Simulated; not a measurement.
# F2H2OSn: short molecular-dynamics run in Python

How does F2H2OSn move over a short run? Wanted for F2H2OSn: a short molecular-dynamics run. SMILES: [OH][SnH]([F])[F].

Program: an electronic-structure code, driven from Python. Level of theory: Hartree-Fock/def2-SVP. These are calculated values, not measurements.

## 1. The system

Bond lengths: O1–Sn2 1.946 Å, Sn2–F3 1.916 Å, Sn2–F4 1.874 Å, O1–H5 1.048 Å, Sn2–H6 1.762 Å. Angles: O1–Sn2–F3 107.6°, O1–Sn2–F4 110.8°, O1–Sn2–H6 109.9°, F3–Sn2–F4 108.0°, F3–Sn2–H6 110.1°, F4–Sn2–H6 110.5°, Sn2–O1–H5 104.6°.

No structure file is read: the coordinates are typed or built in the script.

## 2. Script

md_f2h2osn.py

```python
import logging
import sys
import warnings

import dft
from ase import Atoms
import numpy as np

logging.basicConfig(stream=sys.stdout, format='%(levelname)s:%(name)s:%(message)s')
logger = logging.getLogger('dft_job')
logger.setLevel(logging.INFO)

BASIS = 'def2-SVP'
XC = 'hf'
N_STEPS = 20
TEMPERATURE_K = 200

warnings.simplefilter('ignore', dft.DeckWarning)

atoms = Atoms(['O', 'Sn', 'F', 'F', 'H', 'H'], positions=[
    [0.1036, 0.7802, -1.3562],
    [0.1478, -0.2529, 0.2922],
    [1.7796, -1.2564, 0.3028],
    [-1.2786, -1.4672, 0.3538],
    [-0.8049, 1.3006, -1.3183],
    [0.0946, 0.8316, 1.6795],
])
mol = dft.Crystal.molecule_from_ase(atoms)

model = mol.calculation().basis(gaussian=BASIS).functional(XC)
symbols = [site.symbol for site in mol.cartesian_sites]
start = np.array([site.position_ang for site in mol.cartesian_sites], dtype=float)
summary = model.relax(force_tolerance=0.02).run().report
end = np.array(summary['positions_ang'])
minimum = dft.Crystal.molecule()
for symbol, place in zip(symbols, end):
    minimum = minimum.atom(symbol, place.tolist())

model = (
    minimum.calculation()
    .basis(gaussian=BASIS)
    .functional(XC)
    .md('nve', timestep=0.5, steps=N_STEPS, temperature=TEMPERATURE_K, initial_velocities='maxwell_boltzmann', seed=95)
)
frames = []
outcome = model.session().plan().execute(on_event=lambda e: frames.append(e['data']) if e['event'] == 'md_step' else None)
logger.info('t (fs)   E_pot (eV)      E_kin (eV)   T (K)   d(0-1) (A)')
for f in frames[::3]:
    xyz = np.array(f['positions_ang'])
    logger.info(f'{f["time_fs"]:6.2f} {f["lagrangian_ev"]:14.5f} {f["e_kin_ev"]:10.5f} {f["temperature_k"]:8.1f} {np.linalg.norm(xyz[0] - xyz[1]):9.4f}')
kept = np.array([f['conserved_ev'] for f in frames])
logger.info(f'conserved energy moves by at most {1000 * np.ptp(kept):.3f} meV')
```

## 3. What the engine is handed

The engine receives this input (first run):

```yaml
crystal:
  periodic: [false, false, false]
  atoms:
    - { symbol: O, position_ang: [0.1036, 0.7802, -1.3562] }
    - { symbol: Sn, position_ang: [0.1478, -0.2529, 0.2922] }
    - { symbol: F, position_ang: [1.7796, -1.2564, 0.3028] }
    - { symbol: F, position_ang: [-1.2786, -1.4672, 0.3538] }
    - { symbol: H, position_ang: [-0.8049, 1.3006, -1.3183] }
    - { symbol: H, position_ang: [0.0946, 0.8316, 1.6795] }
basis:
  gaussian:
    orbitals: def2-SVP
hamiltonian:
  xc: hf
relax:
  f_tol: 0.02
```

## 4. Launch

Command:

```sh
$ python md_f2h2osn.py
```

Output:

```text
INFO:dft_job:t (fs)   E_pot (eV)      E_kin (eV)   T (K)   d(0-1) (A)
INFO:dft_job:  0.00   -13281.36082    0.10341    200.0    1.9275
INFO:dft_job:  1.50   -13281.35093    0.09368    181.2    1.9293
INFO:dft_job:  3.00   -13281.33714    0.07995    154.6    1.9308
INFO:dft_job:  4.50   -13281.32884    0.07165    138.6    1.9321
INFO:dft_job:  6.00   -13281.32772    0.07054    136.4    1.9334
INFO:dft_job:  7.50   -13281.33170    0.07434    143.8    1.9349
INFO:dft_job:  9.00   -13281.32163    0.06432    124.4    1.9363
INFO:dft_job:conserved energy moves by at most 0.249 meV
```

Run time: 76 s. Hardware: 1 thread of Arm Neoverse V1, shared host; peak memory 0.24 GiB.

## 5. Inputs of later runs

The engine's inputs for the other runs:

Run 2, against run 1:

```diff
@@ -4,6 +4,6 @@
-    - { symbol: O, position_ang: [0.1036, 0.7802, -1.3562] }
-    - { symbol: Sn, position_ang: [0.1478, -0.2529, 0.2922] }
-    - { symbol: F, position_ang: [1.7796, -1.2564, 0.3028] }
-    - { symbol: F, position_ang: [-1.2786, -1.4672, 0.3538] }
-    - { symbol: H, position_ang: [-0.8049, 1.3006, -1.3183] }
-    - { symbol: H, position_ang: [0.0946, 0.8316, 1.6795] }
+    - { symbol: O, position_ang: [-0.2364731608180156, 1.131441213900436, -0.9969436419642558] }
+    - { symbol: Sn, position_ang: [0.0858563467797565, -0.09868538485253407, 0.45149056351621986] }
+    - { symbol: F, position_ang: [1.6029938589213486, -1.1514820126473, -0.014169401512765526] }
+    - { symbol: F, position_ang: [-1.3223006293980346, -1.3808351299495605, 0.44139217914158635] }
+    - { symbol: H, position_ang: [-0.34942376565917355, 0.7989213548717992, -1.8755579333612167] }
+    - { symbol: H, position_ang: [0.26144735017411835, 0.6365399586771603, 1.9475882341804318] }
@@ -15,2 +15,7 @@
-relax:
-  f_tol: 0.02
+md:
+  timestep: 0.5
+  n_steps: 20
+  ensemble: nve
+  temperature: 200.0
+  initial_velocities: maxwell_boltzmann
+  seed: 95
```

Lines on the test bed's own set-up are left out of the output.

## 6. The runs side by side

The 2 runs, in the order started:

| run | kind of run | energy from run 1 (eV) | SCF cycles in all | CPU time (s) |
| --- | --- | --- | --- | --- |
| 1 | relaxation | 0.0000 | 205 | 40 |
| 2 | dynamics | 0.0518 | 215 | 36 |

## 7. How the relaxation of run 1 went

Relaxation path:

```csv
step,E - E(step 1) (eV),largest force component (eV/Å)
1,0.0000,4.0684
2,-0.3200,1.7804
3,-0.4175,0.4898
4,-0.4348,0.5381
5,-0.4438,0.1050
6,-0.4499,0.8658
7,-0.3151,2.7104
8,-0.4740,0.3634
9,-0.4892,0.2348
10,-0.5057,0.1200
11,-0.5010,0.7034
12,-0.5084,0.0797
13,-0.5133,0.0298
14,-0.5107,0.3107
15,-0.5137,0.0253
16,-0.5135,0.1065
17,-0.5144,0.0127
18,-0.5146,0.1166
19,-0.5147,0.0268
20,-0.5148,0.0048
```

Step 1 is the start. Steps 7, 11, 14, 16 were tried and not accepted.

Before: Bond lengths: O1–Sn2 1.946 Å, Sn2–F3 1.916 Å, Sn2–F4 1.874 Å, O1–H5 1.048 Å, Sn2–H6 1.762 Å. Angles: O1–Sn2–F3 107.6°, O1–Sn2–F4 110.8°, O1–Sn2–H6 109.9°, F3–Sn2–F4 108.0°, F3–Sn2–H6 110.1°, F4–Sn2–H6 110.5°, Sn2–O1–H5 104.6°.

After: Bond lengths: O1–Sn2 1.927 Å, Sn2–F3 1.904 Å, Sn2–F4 1.904 Å, O1–H5 0.946 Å, Sn2–H6 1.676 Å. Angles: O1–Sn2–F3 107.6°, O1–Sn2–F4 107.6°, O1–Sn2–H6 114.1°, F3–Sn2–F4 102.4°, F3–Sn2–H6 112.2°, F4–Sn2–H6 112.2°, Sn2–O1–H5 119.6°.

## 8. The trajectory

Step by step:

| time (fs) | T (K) | change of potential energy (meV/atom) | change of conserved energy (meV/atom) | mean square move (Å²) |
| --- | --- | --- | --- | --- |
| 0.0 | 200 | 0.0 | 0.00 | 0.0000 |
| 0.5 | 197 | 0.2 | 0.00 | 0.0000 |
| 1.0 | 191 | 0.8 | 0.01 | 0.0002 |
| 1.5 | 181 | 1.6 | 0.03 | 0.0003 |
| 2.0 | 171 | 2.5 | 0.03 | 0.0005 |
| 2.5 | 162 | 3.3 | 0.04 | 0.0008 |
| 3.0 | 155 | 3.9 | 0.04 | 0.0011 |
| 3.5 | 148 | 4.5 | 0.03 | 0.0014 |
| 4.0 | 143 | 4.9 | 0.03 | 0.0017 |
| 4.5 | 139 | 5.3 | 0.04 | 0.0019 |
| 5.0 | 136 | 5.6 | 0.04 | 0.0022 |
| 5.5 | 135 | 5.6 | 0.04 | 0.0025 |
| 6.0 | 136 | 5.5 | 0.04 | 0.0028 |
| 6.5 | 139 | 5.2 | 0.03 | 0.0031 |
| 7.0 | 143 | 5.0 | 0.02 | 0.0034 |
| 7.5 | 144 | 4.9 | 0.01 | 0.0037 |
| 8.0 | 141 | 5.1 | 0.00 | 0.0041 |
| 8.5 | 135 | 5.6 | 0.01 | 0.0045 |
| 9.0 | 124 | 6.5 | 0.02 | 0.0049 |
| 9.5 | 112 | 7.6 | 0.03 | 0.0054 |
| 10.0 | 100 | 8.6 | 0.04 | 0.0058 |

Positions (Å) and forces (eV/Å) at 10.0 fs:

```xyz
6

O    -0.275    1.157   -0.985    0.253   -0.102    0.554
Sn    0.089   -0.097    0.446    0.316   -0.430   -0.631
F     1.621   -1.192    0.011   -0.632    0.579    0.174
F    -1.316   -1.375    0.440   -0.089   -0.164   -0.084
H    -0.424    0.805   -1.841   -0.092   -0.120   -0.557
H     0.115    0.652    1.910    0.245    0.237    0.544
```

## 9. Results

```
                              quantity            value
                         runs compared                2
      moves of the relaxation of run 1               15
                energy gained in run 1         0.515 eV
 last largest force component of run 1      0.0048 eV/Å
                     length of the run  20 steps, 10 fs
         mean temperature, second half            131 K
                         farthest move           0.15 Å
largest change of the conserved energy    0.04 meV/atom
```

In words: Run 1: The relaxation took 15 moves; the largest shift is 0.877 Å, of atom 5 (H). So large a move can change the bonding: the results belong to the relaxed structure. The temperature swings between 100 and 200 K, with a mean of 131 K in the second half; 6 atoms fluctuate widely. The conserved energy stays within 0.04 meV/atom, so the time step holds. A run of 10 fs is far too short for averages. Notes:
- The trajectory is only some femtoseconds long, and gives no averages; where the script doesn't relax first, it starts from a rough generated geometry.
- def2 sets replace the cores of elements past krypton by effective core potentials.
- The temperature counts the internal degrees of freedom alone.
